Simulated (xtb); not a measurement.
**GFN0-xTB run of C2HIO (SMILES IC1=CO1)**

Aim: the vertical singlet–triplet gap of C2HIO at GFN0-xTB, from 2 runs. 

Program for the calculation: xtb 6.7.1.

16 further runs of the same task are left out: 16 set aside as unsound or not needed.

### Step 1. The molecule

C2HIO has 5 atoms, charge 0, and is taken as a singlet. SMILES: `IC1=CO1`. The shape is that of a GFN2-xTB optimisation.

Bond lengths: I1–C2 2.029 Å, C2–C3 1.278 Å, C2–O4 1.396 Å, C3–H5 1.053 Å. Angles: I1–C2–C3 155.1°, I1–C2–O4 134.6°, C3–C2–O4 70.3°, C2–C3–H5 171.2°. A long bond or contact: C3–O4 1.542 Å.

### Step 2. Energy and gradient at GFN0-xTB

File in.coord:

```
$coord angs
    -2.3091700    -0.5117600     0.6831100  I
    -0.4453100    -0.0102800     0.0567800  C
     0.8267900    -0.1149400     0.0035500  C
     0.0734400     0.9793200    -0.7801800  O
     1.8542500    -0.3423400     0.0367400  H
$end
```

Started as:

```bash
$ xtb in.coord --grad --gfn 0 -u 0 -P 1 | tee out.txt
```

Log:

```text
* xtb version 6.7.1
[...]
          :  # basis functions                  24          :
[...]
          :  # electrons                        22          :
[...]
 Zeroth order Hamiltonian       ...        0 min,  0.000 sec ( 14.360%)
[...]
         ::                     SUMMARY                     ::
         :::::::::::::::::::::::::::::::::::::::::::::::::::::
         :: total energy             -11.406407280502 Eh    ::
         :: gradient norm              0.031310933672 Eh/a0 ::
         :: HOMO-LUMO gap              3.024981221507 eV    ::
         ::.................................................::
         :: H0 energy                -11.482158239294 Eh    ::
         :: repulsion energy           0.116730807999 Eh    ::
         :: electrostat energy        -0.018394187958 Eh    ::
         :: -> Gsolv                   0.000000000000 Eh    ::
         ::    -> Gsasa                0.000000000000 Eh    ::
         ::    -> Gshift               0.000000000000 Eh    ::
         :: dispersion energy         -0.001101620483 Eh    ::
         :: short-range corr.         -0.021484040767 Eh    ::
         :: add. restraining           0.000000000000 Eh    ::
         :: total charge               0.000000000000 e     ::
         :::::::::::::::::::::::::::::::::::::::::::::::::::::
[...]
        11        2.0000           -0.3707299             -10.0881 (HOMO)
        12                         -0.2595639              -7.0631 (LUMO)
[...]
     #   Z          covCN         q      C6AA      α(0)
     1  53 I        1.004    -0.126   379.744    33.661
     2   6 C        2.794     0.272    23.678     7.946
     3   6 C        2.761    -0.086    31.794     9.204
     4   8 O        1.679    -0.216    17.450     5.651
     5   1 H        0.928     0.155     1.355     1.820
[...]
     #   Z sym  total        # sym  WBO       # sym  WBO       # sym  WBO
 ---------------------------------------------------------------------------
     1  53 I    1.384 --     2 C    1.125     3 C    0.162
     2   6 C    3.903 --     3 C    1.897     1 I    1.125     4 O    0.878
     3   6 C    3.884 --     2 C    1.897     5 H    0.973     4 O    0.852
                             1 I    0.162
     4   8 O    1.829 --     2 C    0.878     3 C    0.852
     5   1 H    0.992 --     3 C    0.973
 ---------------------------------------------------------------------------
[...]
          | TOTAL ENERGY              -11.406407280502 Eh   |
          | GRADIENT NORM               0.031310933672 Eh/α |
          | HOMO-LUMO GAP               3.024981221507 eV   |
           -------------------------------------------------
[...]
```

Standard error:

```text
normal termination of xtb
```

Wall time 0.025 s (1 thread of AMD EPYC 9R14 (Zen 4), shared host).

### Step 3. The triplet, same level

File .CHRG:

```
0
```

File .UHF:

```
2
```

File mol.coord:

```
$coord
     -4.363698875202     -0.967086241538      1.290890812993  i
     -0.841513940557     -0.019426384561      0.107298649356  c
      1.562406662579     -0.217205120764      0.006708527742  c
      0.138781486593      1.850646588369     -1.474326527911  o
      3.504024666587     -0.646928841504      0.069428537819  h
$end
```

Started as:

```bash
$ xtb mol.coord --gfn0 --json --grad > mol.out
```

Log, shortened:

```text
* xtb version 6.7.1
[...]
          :  # basis functions                  24          :
[...]
          :  # electrons                        22          :
[...]
 Zeroth order Hamiltonian       ...        0 min,  0.000 sec ( 14.756%)
[...]
         ::                     SUMMARY                     ::
         :::::::::::::::::::::::::::::::::::::::::::::::::::::
         :: total energy             -11.295307380813 Eh    ::
         :: gradient norm              0.161095559775 Eh/a0 ::
         :: HOMO-LUMO gap              0.172733321703 eV    ::
         ::.................................................::
         :: H0 energy                -11.371058339602 Eh    ::
         :: repulsion energy           0.116730807996 Eh    ::
         :: electrostat energy        -0.018394187958 Eh    ::
         :: -> Gsolv                   0.000000000000 Eh    ::
         ::    -> Gsasa                0.000000000000 Eh    ::
         ::    -> Gshift               0.000000000000 Eh    ::
         :: dispersion energy         -0.001101620483 Eh    ::
         :: short-range corr.         -0.021484040766 Eh    ::
         :: add. restraining           0.000000000000 Eh    ::
         :: total charge               0.000000000000 e     ::
         :::::::::::::::::::::::::::::::::::::::::::::::::::::
[...]
        12        0.9658           -0.2595639              -7.0631 (HOMO)
        13        0.0342           -0.2532161              -6.8904 (LUMO)
[...]
     #   Z sym  total        # sym  WBO       # sym  WBO       # sym  WBO
 ---------------------------------------------------------------------------
     1  53 i    1.329 --     2 c    1.071     4 o    0.151
     2   6 c    3.718 --     3 c    1.601     1 i    1.071     4 o    1.040
     3   6 c    3.736 --     2 c    1.601     4 o    1.070     5 h    0.968
     4   8 o    2.268 --     3 c    1.070     2 c    1.040     1 i    0.151
     5   1 h    0.991 --     3 c    0.968
 ---------------------------------------------------------------------------
[...]
          | TOTAL ENERGY              -11.295307380813 Eh   |
          | GRADIENT NORM               0.161095559775 Eh/α |
          | HOMO-LUMO GAP               0.172733321703 eV   |
           -------------------------------------------------
[...]
```

Standard error:

```text
normal termination of xtb
```

Run time: 0.026 s. Hardware: 1 thread of AMD EPYC 9R14 (Zen 4), shared host.

### Step 4. Outcome

At GFN0-xTB:

```
                                        quantity         value
                           singlet: total energy  -11.40641 Eh
                          singlet: dipole moment        2.10 D
                            singlet: HOMO energy     -10.09 eV
                            singlet: LUMO energy      -7.06 eV
                          singlet: HOMO–LUMO gap       3.03 eV
                      singlet: dispersion energy  -2.89 kJ/mol
               singlet: largest force on an atom    1.276 eV/Å
         singlet: mean polarisability (D4 model)    58.3 bohr³
                           triplet: total energy  -11.29531 Eh
                          triplet: dipole moment       10.84 D
            triplet: HOMO energy (partly filled)      -7.06 eV
                            triplet: LUMO energy      -6.89 eV
                      triplet: dispersion energy  -2.89 kJ/mol
               triplet: largest force on an atom    5.584 eV/Å
         triplet: mean polarisability (D4 model)    58.3 bohr³
vertical energy of the triplet above the singlet      3.023 eV
```

In words: The method runs without spin polarisation, so open shells lack the exchange term that lowers high spin: such gaps come out too high and can have the wrong sign. The largest force (singlet) is 1.28 eV/Å: the shape isn't a stationary point for this species at this level. At this shape the triplet lies 3.02 eV (292 kJ/mol) above the singlet.
